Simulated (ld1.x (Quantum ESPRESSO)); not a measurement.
**At: generating and testing an ultrasoft potential**

Do these settings give a usable potential? It is generated, then checked for transferability, scattering, ghosts and hardness.

Method: ld1.x (Quantum ESPRESSO) 7.5, LDA (PW92), scalar-relativistic.

## Step 1: The design

Typed settings, in words:

```
element                 : astatine (At, Z = 85)
type                    : ultrasoft
frozen core             : [Xe] 4f14
valence charge          : 17
reference configuration : 5d10 6s2 6p4 (charge +1)
partial waves           : 6s (bound): rcut 1.45, rcutus 1.70 bohr; 6s channel at 1.25 Ry: rcut 1.45, rcutus 1.70 bohr; 6p (bound): rcut 1.80, rcutus 2.35 bohr; 6p channel at 1.3 Ry: rcut 1.80, rcutus 2.35 bohr; 5d (bound): rcut 1.05, rcutus 1.30 bohr; 5d channel at -3.1 Ry: rcut 1.05, rcutus 1.30 bohr
local potential         : all-electron potential smoothed inside 2.05 bohr (lloc = -1)
core correction         : not asked for
augmentation charge     : built from norm-conserving waves at rcut, not smoothed further
```

The nodes and maxima of the atom's own shells, from an earlier all-electron run, set the scale for the radii.

All-electron outer shells of the reference configuration (LDA (PW92), scalar-relativistic, ld1.x):

| shell | level (eV) | outermost node (bohr) | outermost maximum (bohr) |
| --- | --- | --- | --- |
| 5s | -195.76 | 0.43 | 0.74 |
| 5p | -125.93 | 0.46 | 0.81 |
| 5d | -48.72 | 0.49 | 0.97 |
| 6s | -28.18 | 0.93 | 1.70 |
| 6p | -14.69 | 1.07 | 2.11 |

## Step 2: Generating the potential

Contents of At.in:

```
 &input
   title='At', zed=85., rel=1, dft='PW', iswitch=3,
   config='[Xe] 4f14 5d10 6s2 6p4',
   nld=3, rlderiv=2.55, eminld=-6.0, emaxld=5.0, deld=0.02
 /
 &inputp
   pseudotype=3, tm=.true., lloc=-1, rcloc=2.05,
   nlcc=.false.,
   file_pseudopw='At.UPF', file_wfcaegen='ae.wfc', file_wfcncgen='nc.wfc', file_beta='beta', file_chi='chi', file_wfcusgen='us.wfc'
 /
6
6S  1  0   2.00   0.00  1.45  1.70  0.0
6S  1  0   0.00   1.25  1.45  1.70  0.0
6P  2  1   4.00   0.00  1.80  2.35  0.0
6P  2  1   0.00   1.30  1.80  2.35  0.0
5D  3  2  10.00   0.00  1.05  1.30  0.0
5D  3  2   0.00  -3.10  1.05  1.30  0.0
 &test
   configts(1)='5d10 6s2 6p4'
 /
```

Run with:

```console
$ ld1.x < At.in > At.out
```

The output, At.out (without the banner and most projector matrices):

```text
     Program LD1 v.7.5
     --------------------------- All-electron run ----------------------------

     At
     scalar relativistic calculation

     atomic number is 85.00
     dft =PW   lsd =0 sic =0 latt =0  beta=0.20 tr2=1.0E-14
     Exchange-correlation= PW
                           (   1   4   0   0   0   0   0)
     mesh =1285 r(mesh) = 100.21809 a.u. xmin = -7.00 dx = 0.01250
     1 Ry =  13.60569312 eV, c = 137.03599908

     n l     nl                  e(Ry)          e(Ha)          e(eV)
     1 0     1S 1( 2.00)     -7047.0526     -3523.5263    -95880.0357
     2 0     2S 1( 2.00)     -1278.1926      -639.0963    -17390.6961
     2 1     2P 1( 6.00)     -1087.2658      -543.6329    -14793.0049
     3 0     3S 1( 2.00)      -312.3413      -156.1707     -4249.6205
     3 1     3P 1( 6.00)      -258.2011      -129.1006     -3513.0054
     4 0     4S 1( 2.00)       -74.0141       -37.0070     -1007.0130
     4 1     4P 1( 6.00)       -56.2857       -28.1429      -765.8065
     3 2     3D 1(10.00)      -205.5185      -102.7592     -2796.2213
     5 0     5S 1( 2.00)       -14.3884        -7.1942      -195.7641
     5 1     5P 1( 6.00)        -9.2557        -4.6278      -125.9299
     4 2     4D 1(10.00)       -36.5710       -18.2855      -497.5742
     4 3     4F 1(14.00)       -14.9868        -7.4934      -203.9056
     5 2     5D 1(10.00)        -3.5806        -1.7903       -48.7168
     6 0     6S 1( 2.00)        -2.0715        -1.0357       -28.1839
     6 1     6P 1( 4.00)        -1.0799        -0.5400       -14.6932

     final scf error:  2.2E-15 reached in  24 iterations

     Etot =  -45711.123006 Ry,  -22855.561503 Ha, -621931.511924 eV

     Ekin =   52245.088845 Ry,   26122.544423 Ha,  710830.646010 eV
     Encl = -114538.006550 Ry,  -57269.003275 Ha,-1558368.968037 eV
     Eh   =   17379.681418 Ry,    8689.840709 Ha,  236462.611951 eV
     Exc  =    -797.886719 Ry,    -398.943360 Ha,  -10855.801848 eV

     normalization and overlap integrals

     s(1S/1S) =  1.000000  <r> =   0.0153  <r2> =    0.0003  r(max) =   0.0093
     s(2S/2S) =  1.000000  <r> =   0.0643  <r2> =    0.0049  r(max) =   0.0541
     s(2P/2P) =  1.000000  <r> =   0.0588  <r2> =    0.0042  r(max) =   0.0454
     s(3S/3S) =  1.000000  <r> =   0.1660  <r2> =    0.0315  r(max) =   0.1526
     s(3P/3P) =  1.000000  <r> =   0.1686  <r2> =    0.0330  r(max) =   0.1545
     s(4S/4S) =  1.000000  <r> =   0.3634  <r2> =    0.1490  r(max) =   0.3438
     s(4P/4P) =  1.000000  <r> =   0.3887  <r2> =    0.1716  r(max) =   0.3660
     s(3D/3D) =  1.000000  <r> =   0.1529  <r2> =    0.0273  r(max) =   0.1249
     s(5S/5S) =  1.000000  <r> =   0.7877  <r2> =    0.6945  r(max) =   0.7370
     s(5P/5P) =  1.000000  <r> =   0.8945  <r2> =    0.9006  r(max) =   0.8145
     s(4D/4D) =  1.000000  <r> =   0.4066  <r2> =    0.1906  r(max) =   0.3706
     s(4F/4F) =  1.000000  <r> =   0.4178  <r2> =    0.2072  r(max) =   0.3270
     s(5D/5D) =  1.000000  <r> =   1.1216  <r2> =    1.4440  r(max) =   0.9703
     s(6S/6S) =  1.000000  <r> =   1.9159  <r2> =    4.1230  r(max) =   1.7029
     s(6P/6P) =  1.000000  <r> =   2.4699  <r2> =    6.9127  r(max) =   2.1061

     ------------------------ End of All-electron run ------------------------

     --------------------- Generating US pseudopotential ---------------------

      Generating local potential from pseudized AE potential:
      Matching radius rcloc =   2.0500

      Local pseudo, rcloc= 2.029 Estimated cut-off energy=     5.91 Ry

      Wfc   6S  rcut= 1.466  Using Troullier-Martins method
      Wfc-us  6S rcutus= 1.703  Estimated cut-off energy=    15.33 Ry

      Wfc   6S  rcut= 1.466  Using Troullier-Martins method
      Wfc-us  6S rcutus= 1.703  Estimated cut-off energy=    20.46 Ry

      Wfc   6P  rcut= 1.790  Using Troullier-Martins method
      Wfc-us  6P rcutus= 2.357  Estimated cut-off energy=    13.85 Ry

      Wfc   6P  rcut= 1.790  Using Troullier-Martins method
      Wfc-us  6P rcutus= 2.357  Estimated cut-off energy=    20.79 Ry

      Wfc   5D  rcut= 1.059  Using Troullier-Martins method
      Wfc-us  5D rcutus= 1.293  Estimated cut-off energy=    69.67 Ry

      Wfc   5D  rcut= 1.059  Using Troullier-Martins method
      Wfc-us  5D rcutus= 1.293  Estimated cut-off energy=    71.18 Ry

     ------------------- End of pseudopotential generation -------------------

     [... the all-electron block is printed once more ...]


     Computing logarithmic derivative in   2.55645
     Computing logarithmic derivative in   2.55645
     Computing the partial wave expansion
     R is outside the sphere for l=    0 j= 0.00
     R is outside the sphere for l=    0 j= 0.00
     R is outside the sphere for l=    1 j= 0.00
     R is outside the sphere for l=    1 j= 0.00
     R is outside the sphere for l=    2 j= 0.00
     R is outside the sphere for l=    2 j= 0.00

     ---------------------- Testing the pseudopotential ----------------------

     At
     scalar relativistic calculation

     atomic number is 85.00   valence charge is 17.00
     dft =PW   lsd =0 sic =0 latt =0  beta=0.20 tr2=1.0E-14
     mesh =1285 r(mesh) = 100.21809 xmin = -7.00 dx = 0.01250

     n l     nl             e AE (Ry)        e PS (Ry)    De AE-PS (Ry)
     3 2     5D   1(10.00)       -3.58062       -3.58062        0.00000
     1 0     6S   1( 2.00)       -2.07148       -2.07148        0.00001
     2 1     6P   1( 4.00)       -1.07993       -1.07993        0.00000

     eps = 9.4E-15  iter =  3

     Etot =  -45711.123006 Ry,  -22855.561503 Ha, -621931.511924 eV
     Etotps =  -190.001646 Ry,     -95.000823 Ha,   -2585.104091 eV

     Ekin =     104.906649 Ry,      52.453325 Ha,    1427.327674 eV
     Encl =    -378.928832 Ry,    -189.464416 Ha,   -5155.589409 eV
     Ehrt =     151.468837 Ry,      75.734418 Ha,    2060.838513 eV
     Ecxc =     -18.403257 Ry,      -9.201628 Ha,    -250.389065 eV
     Epseu=     -49.045043 Ry,     -24.522521 Ha,    -667.291803 eV

     ---------------------- End of pseudopotential test ----------------------
```

Run time: 1.9 s. Hardware: 1 thread of Neoverse-V2, shared host. This counts the later configuration tests of the new file too.

All-electron and pseudo partial waves u(r) = r·R(r), from the program's wave files:

| r (bohr) | 5d AE | 5d PS | 6s AE | 6s PS |
| --- | --- | --- | --- | --- |
| 0.118 | 0.3445 | 0.0100 | -0.2124 | 0.0266 |
| 0.235 | -0.3890 | 0.0737 | 0.2239 | 0.0573 |
| 0.353 | -0.5193 | 0.2212 | 0.1900 | 0.0964 |
| 0.470 | -0.0898 | 0.4403 | -0.1988 | 0.1460 |
| 0.588 | 0.4229 | 0.6911 | -0.4328 | 0.2083 |
| 0.705 | 0.7977 | 0.9109 | -0.4139 | 0.2821 |
| 0.822 | 1.0051 | 1.0546 | -0.2289 | 0.3658 |
| 0.940 | 1.0771 | 1.1033 | 0.0250 | 0.4570 |
| 1.058 | 1.0569 | 1.0691 | 0.2769 | 0.5503 |
| 1.175 | 0.9839 | 0.9863 | 0.4887 | 0.6392 |
| 1.292 | 0.8850 | 0.8850 | 0.6500 | 0.7191 |
| 1.410 | 0.7766 | 0.7766 | 0.7611 | 0.7849 |
| 1.528 | 0.6699 | 0.6699 | 0.8264 | 0.8312 |
| 1.645 | 0.5715 | 0.5715 | 0.8543 | 0.8545 |
| 1.763 | 0.4823 | 0.4823 | 0.8536 | 0.8536 |
| 1.880 | 0.4047 | 0.4047 | 0.8318 | 0.8318 |
| 1.998 | 0.3373 | 0.3373 | 0.7948 | 0.7948 |
| 2.115 | 0.2802 | 0.2802 | 0.7485 | 0.7485 |
| 2.232 | 0.2320 | 0.2320 | 0.6964 | 0.6964 |
| 2.350 | 0.1912 | 0.1912 | 0.6412 | 0.6412 |
| 2.468 | 0.1572 | 0.1572 | 0.5855 | 0.5855 |
| 2.585 | 0.1292 | 0.1292 | 0.5313 | 0.5313 |
| 2.702 | 0.1060 | 0.1060 | 0.4794 | 0.4794 |
| 2.820 | 0.0867 | 0.0867 | 0.4300 | 0.4300 |
| 2.938 | 0.0708 | 0.0708 | 0.3840 | 0.3840 |
| 3.055 | 0.0578 | 0.0578 | 0.3418 | 0.3418 |

(Part 1 of 2 ends here.)
